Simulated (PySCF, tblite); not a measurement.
# C4H13NSSi: a rotation path, then NMR shifts on frames

How do NMR shifts of C4H13NSSi (`CS[SiH2]NC(C)C`) change as the atoms move?

Computed with tblite 0.8.0 and PySCF 2.14.0, with density-fitted response routines of our own, on a single molecule in the gas phase. Atoms are numbered from 0 throughout.

## (1) The starting structure

20 atoms, charge 0, multiplicity 1; geometry from: GFN2-xTB.

Bonds of the start (Å): C0–S1 1.82, S1–Si2 2.15, Si2–N3 1.71, N3–C4 1.45, C4–C5 1.53, C4–C6 1.53, C0–H7 1.09, C0–H8 1.08, C0–H9 1.08, Si2–H10 1.46, Si2–H11 1.46, N3–H12 1.01, C4–H13 1.09, C5–H14 1.09, C5–H15 1.09, C5–H16 1.09, C6–H17 1.09, C6–H18 1.09, C6–H19 1.09.

## (2) A band between two rotamers with GFN2-xTB

What the job is given:

```
{"job": {"kind": "neb", "xc": "GFN2-xTB", "basis": "xTB", "atoms": [5, 4, 3, 2], "turn": 120}, "charge": 0, "multiplicity": 1}
C      3.427607     0.204256    -0.353195
S      2.687358     1.475975     0.717835
Si     0.726479     1.592740    -0.144491
N      0.002666     0.066026     0.114524
C     -1.324627    -0.280547    -0.349648
C     -1.399182    -1.783337    -0.610531
C     -2.399140     0.157125     0.645412
H      3.518145     0.593627    -1.362445
H      2.809217    -0.687188    -0.345519
H      4.410020    -0.017099     0.050261
H      0.151007     2.772563     0.495028
H      0.850660     1.765740    -1.589665
H      0.243923    -0.440792     0.956322
H     -1.475704     0.257441    -1.290965
H     -2.368543    -2.047767    -1.024339
H     -0.626154    -2.080949    -1.314545
H     -1.253887    -2.334734     0.316697
H     -2.262203    -0.353794     1.596321
H     -2.333155     1.228859     0.815495
H     -3.389633    -0.077466     0.264714
```

With the program's defaults for keys left out, this is: GFN2-xTB climbing-image nudged elastic band, gas phase.

Launch:

```
$ OMP_NUM_THREADS=1 python probes_run.py task.json out
```

This one command runs all jobs of the session in turn.

Log:

```text
image   E - E0 / eV
  0      -0.0000
  1       0.0138
  2       0.0460
  3       0.0801
  4       0.0902
  5       0.0808
  6       0.0627
  7       0.0443
  8       0.0330
```

The final band, with the dihedral C5–C4–N3–Si2:

```csv
image,dihedral (°),energy (eV),energy (kcal/mol)
0,151,0.000,0.0
1,168,0.014,0.3
2,184,0.046,1.1
3,199,0.080,1.8
4,213,0.090,2.1
5,229,0.081,1.9
6,248,0.063,1.4
7,264,0.044,1.0
8,278,0.033,0.8
```

## (3) NMR shieldings: image 0, PBE0/pcSseg-1

What the job is given:

```
{"job": {"kind": "nmr", "xc": "PBE0", "basis": "pcSseg-1", "pop": false}, "charge": 0, "multiplicity": 1}
C      3.427600     0.204300    -0.353200
S      2.687400     1.476000     0.717800
Si     0.726500     1.592700    -0.144500
N      0.002700     0.066000     0.114500
C     -1.324600    -0.280500    -0.349600
C     -1.399200    -1.783300    -0.610500
C     -2.399100     0.157100     0.645400
H      3.518100     0.593600    -1.362400
H      2.809200    -0.687200    -0.345500
H      4.410000    -0.017100     0.050300
H      0.151000     2.772600     0.495000
H      0.850700     1.765700    -1.589700
H      0.243900    -0.440800     0.956300
H     -1.475700     0.257400    -1.291000
H     -2.368500    -2.047800    -1.024300
H     -0.626200    -2.080900    -1.314500
H     -1.253900    -2.334700     0.316700
H     -2.262200    -0.353800     1.596300
H     -2.333200     1.228900     0.815500
H     -3.389600    -0.077500     0.264700
```

Level: GIAO PBE0/pcSseg-1 NMR shielding, non-relativistic, gas phase.

Log:

```text
coarse grid: 16720 points
cycle   1  E = -902.0522524831  dE =  4.933e-01  |g| = 4.891e-01  |ddm| = 3.830e+00
cycle   2  E = -902.0331722195  dE =  1.908e-02  |g| = 5.819e-01  |ddm| = 1.072e+00
cycle   3  E = -902.1114234342  dE = -7.825e-02  |g| = 7.858e-02  |ddm| = 6.389e-01
cycle   4  E = -902.1126748509  dE = -1.251e-03  |g| = 2.983e-02  |ddm| = 1.082e-01
cycle   5  E = -902.1128663716  dE = -1.915e-04  |g| = 5.591e-03  |ddm| = 3.032e-02
cycle   6  E = -902.1128738200  dE = -7.448e-06  |g| = 1.548e-03  |ddm| = 7.949e-03
final grid: 149336 points
cycle   7  E = -902.1539709500  dE = -3.723e-05  |g| = 1.062e-02  |ddm| = 3.120e-02
cycle   8  E = -902.1539528397  dE =  1.811e-05  |g| = 1.355e-02  |ddm| = 2.145e-02
cycle   9  E = -902.1539987003  dE = -4.586e-05  |g| = 1.016e-03  |ddm| = 1.297e-02
cycle  10  E = -902.1539989264  dE = -2.262e-07  |g| = 2.674e-04  |ddm| = 1.161e-03
cycle  11  E = -902.1539989406  dE = -1.422e-08  |g| = 6.646e-05  |ddm| = 2.671e-04
cycle  12  E = -902.1539989416  dE = -9.970e-10  |g| = 2.386e-05  |ddm| = 8.787e-05
converged SCF energy = -902.1539989416

GIAO shielding tensors (ppm)
atom      isotropic    diamagn.    paramagn.     s11        s22        s33       span
  0 C      172.444     251.343     -78.900    160.025    166.336    190.970     30.944
  1 S      683.480    1058.895    -375.414    604.133    644.341    801.967    197.833
  2 Si     375.319     881.014    -505.695    328.410    371.668    425.880     97.471
  3 N      207.330     326.938    -119.608    157.765    205.616    258.609    100.844
  4 C      140.066     240.992    -100.926    120.262    140.885    159.052     38.791
  5 C      157.972     246.792     -88.820    138.670    148.495    186.750     48.080
  6 C      157.488     247.695     -90.207    139.543    147.707    185.214     45.671
  7 H       29.628      29.935      -0.307     24.462     27.032     37.390     12.928
  8 H       29.351      32.889      -3.538     22.519     29.718     35.817     13.298
  9 H       29.731      28.720       1.011     24.004     26.865     38.322     14.318
 10 H       26.435      29.718      -3.283     21.725     25.372     32.209     10.484
 11 H       26.631      31.004      -4.372     22.925     25.402     31.567      8.642
 12 H       31.892      36.960      -5.068     23.953     33.293     38.430     14.477
 13 H       28.950      32.231      -3.281     25.562     28.479     32.809      7.247
 14 H       30.534      29.305       1.229     26.073     27.923     37.605     11.532
 15 H       30.258      30.437      -0.179     26.171     28.592     36.011      9.840
 16 H       30.895      30.722       0.172     28.278     29.042     35.364      7.087
 17 H       30.913      30.511       0.402     28.407     29.044     35.287      6.880
 18 H       30.199      30.349      -0.149     25.845     29.199     35.554      9.709
 19 H       30.520      29.193       1.327     26.148     27.793     37.618     11.471
```

Run time: 23 s. Hardware: 1 thread of Intel Xeon 6975P-C, shared host; peak memory 0.89 GiB.

The references, computed at this level on geometries of the same kind, shield at (ppm): ¹H TMS 31.72, ¹³C TMS 186.9, ²⁹Si TMS 349.2, ¹⁵N NH3 267.7, ³³S CS2 504. Their shielding less the atom's gives the shift. The references are single molecules in the gas phase, so shifts against H2O, NH3, PH3, H3PO4 or CFCl3 are not on the usual liquid scales and can be off by tens of ppm. Each atom is listed at this fixed geometry, with no averaging over motion; a spectrum would average atoms that exchange fast.

```csv
atoms,environment,σ (ppm),δ (ppm)
C4,sp3 CH bonded to N,140.1,46.9
C6,methyl carbon,157.5,29.4
C5,methyl carbon,158.0,29.0
C0,methyl carbon bonded to S,172.4,14.5
H10,"hydrogen on a silicon bonded to N, S",26.44,5.28
H11,"hydrogen on a silicon bonded to N, S",26.63,5.09
H13,hydrogen on an sp3 CH bonded to N,28.95,2.77
H8,hydrogen on a methyl carbon bonded to S,29.35,2.37
H7,hydrogen on a methyl carbon bonded to S,29.63,2.09
H9,hydrogen on a methyl carbon bonded to S,29.73,1.99
H18,hydrogen on a methyl carbon,30.20,1.52
H15,hydrogen on a methyl carbon,30.26,1.46
H19,hydrogen on a methyl carbon,30.52,1.20
H14,hydrogen on a methyl carbon,30.53,1.18
H16,hydrogen on a methyl carbon,30.89,0.82
H17,hydrogen on a methyl carbon,30.91,0.80
H12,"hydrogen on a nitrogen bonded to C, Si",31.89,-0.18
S1,"sulfur bonded to C, Si",683,-180
Si2,"silicon bonded to N, S, 2 H",375.3,-26.2
N3,"nitrogen bonded to C, Si, H",207.3,60.4
```

## (4) NMR shieldings: image 2, PBE0/pcSseg-1

What the job is given:

```
{"job": {"kind": "nmr", "xc": "PBE0", "basis": "pcSseg-1", "pop": false}, "charge": 0, "multiplicity": 1}
C      3.463600     0.387400    -0.518200
S      2.713800     1.244400     0.899400
Si     0.703600     1.455500     0.183500
N      0.070300    -0.127900     0.037400
C     -1.270800    -0.410700    -0.444800
C     -1.532800    -1.910700    -0.361600
C     -2.335600     0.362200     0.332600
H      3.470000     1.054400    -1.374500
H      2.898200    -0.511600    -0.739100
H      4.480100     0.132400    -0.238000
H      0.131300     2.372500     1.166500
H      0.732200     2.041800    -1.154100
H      0.363700    -0.802600     0.731500
H     -1.306200    -0.087700    -1.493300
H     -2.503400    -2.154100    -0.784800
H     -0.770900    -2.464100    -0.904700
H     -1.524600    -2.232500     0.678900
H     -2.294700     0.107300     1.389400
H     -2.168000     1.430300     0.229400
H     -3.324900     0.124300    -0.048200
```

Level: GIAO PBE0/pcSseg-1 NMR shielding, non-relativistic, gas phase.

Log:

```text
coarse grid: 16720 points
cycle   1  E = -902.0507336245  dE =  4.997e-01  |g| = 4.846e-01  |ddm| = 3.832e+00
cycle   2  E = -902.0329336088  dE =  1.780e-02  |g| = 5.735e-01  |ddm| = 1.059e+00
cycle   3  E = -902.1087709911  dE = -7.584e-02  |g| = 7.785e-02  |ddm| = 6.270e-01
cycle   4  E = -902.1099894517  dE = -1.218e-03  |g| = 3.005e-02  |ddm| = 1.078e-01
cycle   5  E = -902.1101850176  dE = -1.956e-04  |g| = 5.340e-03  |ddm| = 3.149e-02
cycle   6  E = -902.1101918659  dE = -6.848e-06  |g| = 1.488e-03  |ddm| = 7.721e-03
final grid: 149336 points
cycle   7  E = -902.1521067380  dE = -3.769e-05  |g| = 1.051e-02  |ddm| = 3.022e-02
cycle   8  E = -902.1520892212  dE =  1.752e-05  |g| = 1.339e-02  |ddm| = 2.126e-02
cycle   9  E = -902.1521338712  dE = -4.465e-05  |g| = 1.029e-03  |ddm| = 1.280e-02
cycle  10  E = -902.1521341015  dE = -2.303e-07  |g| = 2.766e-04  |ddm| = 1.195e-03
cycle  11  E = -902.1521341168  dE = -1.536e-08  |g| = 6.639e-05  |ddm| = 2.819e-04
cycle  12  E = -902.1521341178  dE = -1.003e-09  |g| = 2.493e-05  |ddm| = 8.943e-05
cycle  13  E = -902.1521341180  dE = -1.396e-10  |g| = 3.314e-06  |ddm| = 2.255e-05
converged SCF energy = -902.1521341180

GIAO shielding tensors (ppm)
atom      isotropic    diamagn.    paramagn.     s11        s22        s33       span
  0 C      172.566     251.314     -78.748    159.949    166.748    191.000     31.051
  1 S      685.599    1059.106    -373.507    604.312    645.141    807.342    203.030
  2 Si     376.039     881.012    -504.973    326.526    375.693    425.900     99.374
  3 N      209.582     326.653    -117.070    149.998    218.643    260.106    110.108
  4 C      140.405     240.297     -99.893    122.171    137.204    161.839     39.668
  5 C      159.071     247.731     -88.660    138.823    150.071    188.317     49.494
  6 C      155.813     249.489     -93.676    139.610    145.938    181.892     42.282
  7 H       29.643      29.807      -0.164     24.394     27.129     37.406     13.012
  8 H       29.343      32.532      -3.189     22.500     29.705     35.824     13.323
  9 H       29.764      28.601       1.163     24.042     26.868     38.383     14.341
 10 H       26.406      30.022      -3.616     21.493     25.865     31.859     10.366
 11 H       26.612      30.931      -4.320     22.743     25.536     31.557      8.814
 12 H       31.583      36.812      -5.229     23.241     33.194     38.314     15.073
 13 H       28.576      31.633      -3.057     24.820     27.695     33.212      8.392
 14 H       30.518      29.054       1.464     26.094     27.869     37.592     11.498
 15 H       30.287      30.319      -0.032     26.068     28.356     36.437     10.370
 16 H       30.910      30.715       0.195     28.101     29.220     35.408      7.307
 17 H       30.824      30.963      -0.138     28.588     28.857     35.028      6.440
 18 H       30.197      31.118      -0.922     25.605     29.682     35.303      9.698
 19 H       30.568      29.566       1.002     26.188     28.029     37.486     11.298
```

Run time: 23 s. Hardware: 1 thread of Intel Xeon 6975P-C, shared host; peak memory 0.91 GiB.

In short: δ C4 46.5, C6 31.1, C5 27.9, C0 14.4, H10 5.31, H11 5.11 ppm.

(Part 1 of 2 ends here.)
